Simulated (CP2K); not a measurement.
# PM6 run of BSiN2H5 (SMILES N[SiH]1BN1)

What is the energy change on altering one bond length of BSiN2H5 at PM6? 

The calculation is run with CP2K 2026.2.

3 further runs of the same task are left out: 1 that didn't finish, 2 set aside as unsound or not needed.

### Step 1. Starting point

The species is BSiN2H5 (9 atoms), meant as a singlet with charge 0. As SMILES, `N[SiH]1BN1`. The coordinates come from a PBE0-D4/def2-TZVP relaxation. This is one conformer, not always the lowest.

Bond lengths: N1–Si2 1.702 Å, Si2–B3 1.914 Å, Si2–N4 1.755 Å, B3–N4 1.389 Å, N1–H5 1.006 Å, N1–H6 1.005 Å, Si2–H7 1.482 Å, B3–H8 1.190 Å, N4–H9 1.011 Å. Some angles: N1–Si2–B3 127.2°, N1–Si2–N4 121.8°, B3–Si2–N4 44.2°, Si2–B3–N4 61.8°, Si2–N4–B3 74.0°, N1–Si2–H7 105.5°, B3–Si2–H7 127.1°, N4–Si2–H7 113.4°, Si2–N1–H5 122.6°, Si2–N1–H6 123.2°.

### Step 2. A single-point energy at PM6

Contents of gas.inp:

```
&FORCE_EVAL
    METHOD QUICKSTEP
    &DFT
        &QS
            METHOD PM6
            EPS_DEFAULT 1.0E-10
            &SE
                &COULOMB
                    CUTOFF [angstrom] 50
                    RC_RANGE [angstrom] 0
                &END COULOMB
                &EXCHANGE
                    CUTOFF [angstrom] 50
                    RC_RANGE [angstrom] 0
                &END EXCHANGE
            &END SE
        &END QS
        &POISSON
            PERIODIC NONE
            POISSON_SOLVER ANALYTIC
        &END POISSON
        &SCF
            SCF_GUESS ATOMIC
            EPS_SCF 1.0E-06
            MAX_SCF 80
            &DIAGONALIZATION
                ALGORITHM STANDARD
            &END DIAGONALIZATION
            &MIXING
                METHOD DIRECT_P_MIXING
                ALPHA 0.4
            &END MIXING
        &END SCF
        &PRINT
            &MOMENTS
                PERIODIC F
                REFERENCE COM
                MAX_MOMENT 1
            &END MOMENTS
            &MO ON
                ENERGIES T
                OCCUPATION_NUMBERS T
                NDIGITS 6
                &EACH
                    QS_SCF 0
                &END EACH
                ADD_LAST NUMERIC
            &END MO
            &HIRSHFELD OFF
            &END HIRSHFELD
        &END PRINT
    &END DFT
    &SUBSYS
        &CELL
            ABC 15 17.2 14.9
            PERIODIC NONE
        &END CELL
        &COORD
            N      6.922500    10.287650     7.812050
            Si     7.819200     8.875050     8.124350
            B      7.326400     7.073750     7.704050
            N      8.210800     7.727950     6.855450
            H      7.339000    11.202850     7.806750
            H      5.998500    10.276850     7.416550
            H      9.001500     9.320450     8.899050
            H      6.819000     5.997150     7.708250
            H      8.694300     7.487950     6.000950
        &END COORD
    &END SUBSYS
&END FORCE_EVAL
&GLOBAL
    PROJECT_NAME gas
    RUN_TYPE ENERGY
    PRINT_LEVEL MEDIUM
&END GLOBAL
```

Run with:

```bash
OMP_NUM_THREADS=1 cp2k.psmp gas.inp > gas.out
```

Output:

```text
CP2K| version string:                                       CP2K version 2026.2
[...]
 GLOBAL| Method name                                                        CP2K
[...]
 GLOBAL| Run type                                                         ENERGY
[...]
                             - Atoms:                                          9
[...]
                             - Spherical basis functions:                     26
[...]
 Number of electrons:                                                         22
[...]
     1 P_Mix/Diag. 0.40E+00    0.0     0.78116104       -14.4744766852 -1.45E+01
[...]
    20 DIIS/Diag.  0.11E-06    0.0     0.00000027       -20.3872756333 -4.17E-12
  *** SCF run converged in    20 steps ***
  Core-core repulsion energy [eV]:                           1113.15852475938209
  Core Hamiltonian energy [eV]:                              -879.22295718501687
  Two-electron integral energy [eV]:                        -1577.40310124371194
  Electronic energy [eV]:                                   -1667.92450780687273
  Total energy [eV]:                                         -554.76598304749086
  Atomic reference energy [eV]:                               555.78444254715714
  Heat of formation [kcal/mol]:                                23.48623586771512
[...]
 SE_DIPOLE| Moment [Debye]          0.01908163      -1.98326148       1.57234264
 SE_DIPOLE| Derivative [a.u.]       0.00000000       0.00000000       0.00000000
 ENERGY| Total FORCE_EVAL ( QS ) energy [hartree]            -20.387275633312779
[...]
```

Wall time 1.6 s (1 thread of Intel Xeon Platinum 8259CL at 2.50GHz (Skylake/Cascade Lake), shared host); peak memory 0.19 GiB.

### Step 3. The distorted shape

Contents of job.inp:

```
&GLOBAL
 PROJECT job
 RUN_TYPE ENERGY
 PRINT_LEVEL MEDIUM
&END
&FORCE_EVAL
 METHOD Quickstep
 &DFT
  CHARGE 0
  MULTIPLICITY 1
  &QS
   METHOD PM6
   EPS_DEFAULT 1.0E-10
   &SE
    &COULOMB
     CUTOFF [angstrom] 50
     RC_RANGE [angstrom] 0
    &END
    &EXCHANGE
     CUTOFF [angstrom] 50
     RC_RANGE [angstrom] 0
    &END
   &END
  &END
  &POISSON
   PERIODIC NONE
   POISSON_SOLVER ANALYTIC
  &END
  ! self-consistent field
  &SCF
   SCF_GUESS ATOMIC
   EPS_SCF 1.0E-06
   MAX_SCF 80
   &DIAGONALIZATION
    ALGORITHM STANDARD
   &END
   &MIXING
    METHOD DIRECT_P_MIXING
    ALPHA 0.4
   &END
  &END
  &PRINT
   &MOMENTS
    PERIODIC F
    REFERENCE COM
    MAX_MOMENT 1
   &END
   &MO ON
    ENERGIES T
    OCCUPATION_NUMBERS T
    NDIGITS 6
    &EACH
     QS_SCF 0
    &END
    ADD_LAST NUMERIC
   &END
   &HIRSHFELD OFF
   &END
  &END
 &END
 ! atoms, cell and kinds
 &SUBSYS
  ! vacuum box
  &CELL
   ABC [angstrom] 15.3 17.2 14.9
   PERIODIC NONE
  &END
  &COORD
   N      7.234180    10.287650     7.812050
   Si     8.130880     8.875050     8.124350
   B      7.638080     7.073750     7.704050
   N      8.522480     7.727950     6.855450
   H      7.650680    11.202850     7.806750
   H      5.986820    10.273070     7.278142
   H      9.313180     9.320450     8.899050
   H      7.130680     5.997150     7.708250
   H      9.005980     7.487950     6.000950
  &END
 &END
&END
```

Run with:

```bash
OMP_NUM_THREADS=1 cp2k.psmp job.inp > job.out
```

Output:

```text
CP2K| version string:                                       CP2K version 2026.2
[...]
 GLOBAL| Method name                                                        CP2K
[...]
 GLOBAL| Run type                                                         ENERGY
[...]
                             - Atoms:                                          9
[...]
                             - Spherical basis functions:                     26
[...]
 Number of electrons:                                                         22
[...]
     1 P_Mix/Diag. 0.40E+00    0.0     0.78122974       -14.6289182705 -1.46E+01
[...]
    20 DIIS/Diag.  0.24E-06    0.0     0.00000056       -20.3431135732 -1.04E-11
  *** SCF run converged in    20 steps ***
  Core-core repulsion energy [eV]:                           1097.53833573901807
  Core Hamiltonian energy [eV]:                              -877.01021776047821
  Two-electron integral energy [eV]:                        -1548.18478051351212
  Electronic energy [eV]:                                   -1651.10260801723439
  Total energy [eV]:                                         -553.56427227821632
  Atomic reference energy [eV]:                               555.78444254715714
  Heat of formation [kcal/mol]:                                51.19834673830548
[...]
 SE_DIPOLE| Moment [Debye]          0.69625469      -2.15809433       1.85031444
 SE_DIPOLE| Derivative [a.u.]       0.00000000       0.00000000       0.00000000
 ENERGY| Total FORCE_EVAL ( QS ) energy [hartree]            -20.343113573212882
[...]
```

Run time: 1.6 s. Hardware: 1 thread of Intel Xeon Platinum 8259CL at 2.50GHz (Skylake/Cascade Lake), shared host; peak memory 0.19 GiB.

### Step 4. Results

At PM6:

| quantity | value |
| --- | --- |
| first shape: total energy | -20.38728 Eh |
| first shape: dipole moment | 2.53 D |
| first shape: HOMO energy | -8.05 eV |
| first shape: heat of formation | 23.5 kcal/mol |
| distorted shape: total energy | -20.34311 Eh |
| distorted shape: dipole moment | 2.93 D |
| distorted shape: HOMO energy | -7.96 eV |
| distorted shape: heat of formation | 51.2 kcal/mol |
| energy change with the N1–H6 bond stretched from 1.005 to 1.357 Å | 1.202 eV |

In words: With the N1–H6 bond stretched from 1.005 to 1.357 Å the energy rises by 1.20 eV (116 kJ/mol). The first shape isn't relaxed at this level, so the change isn't measured from a minimum.
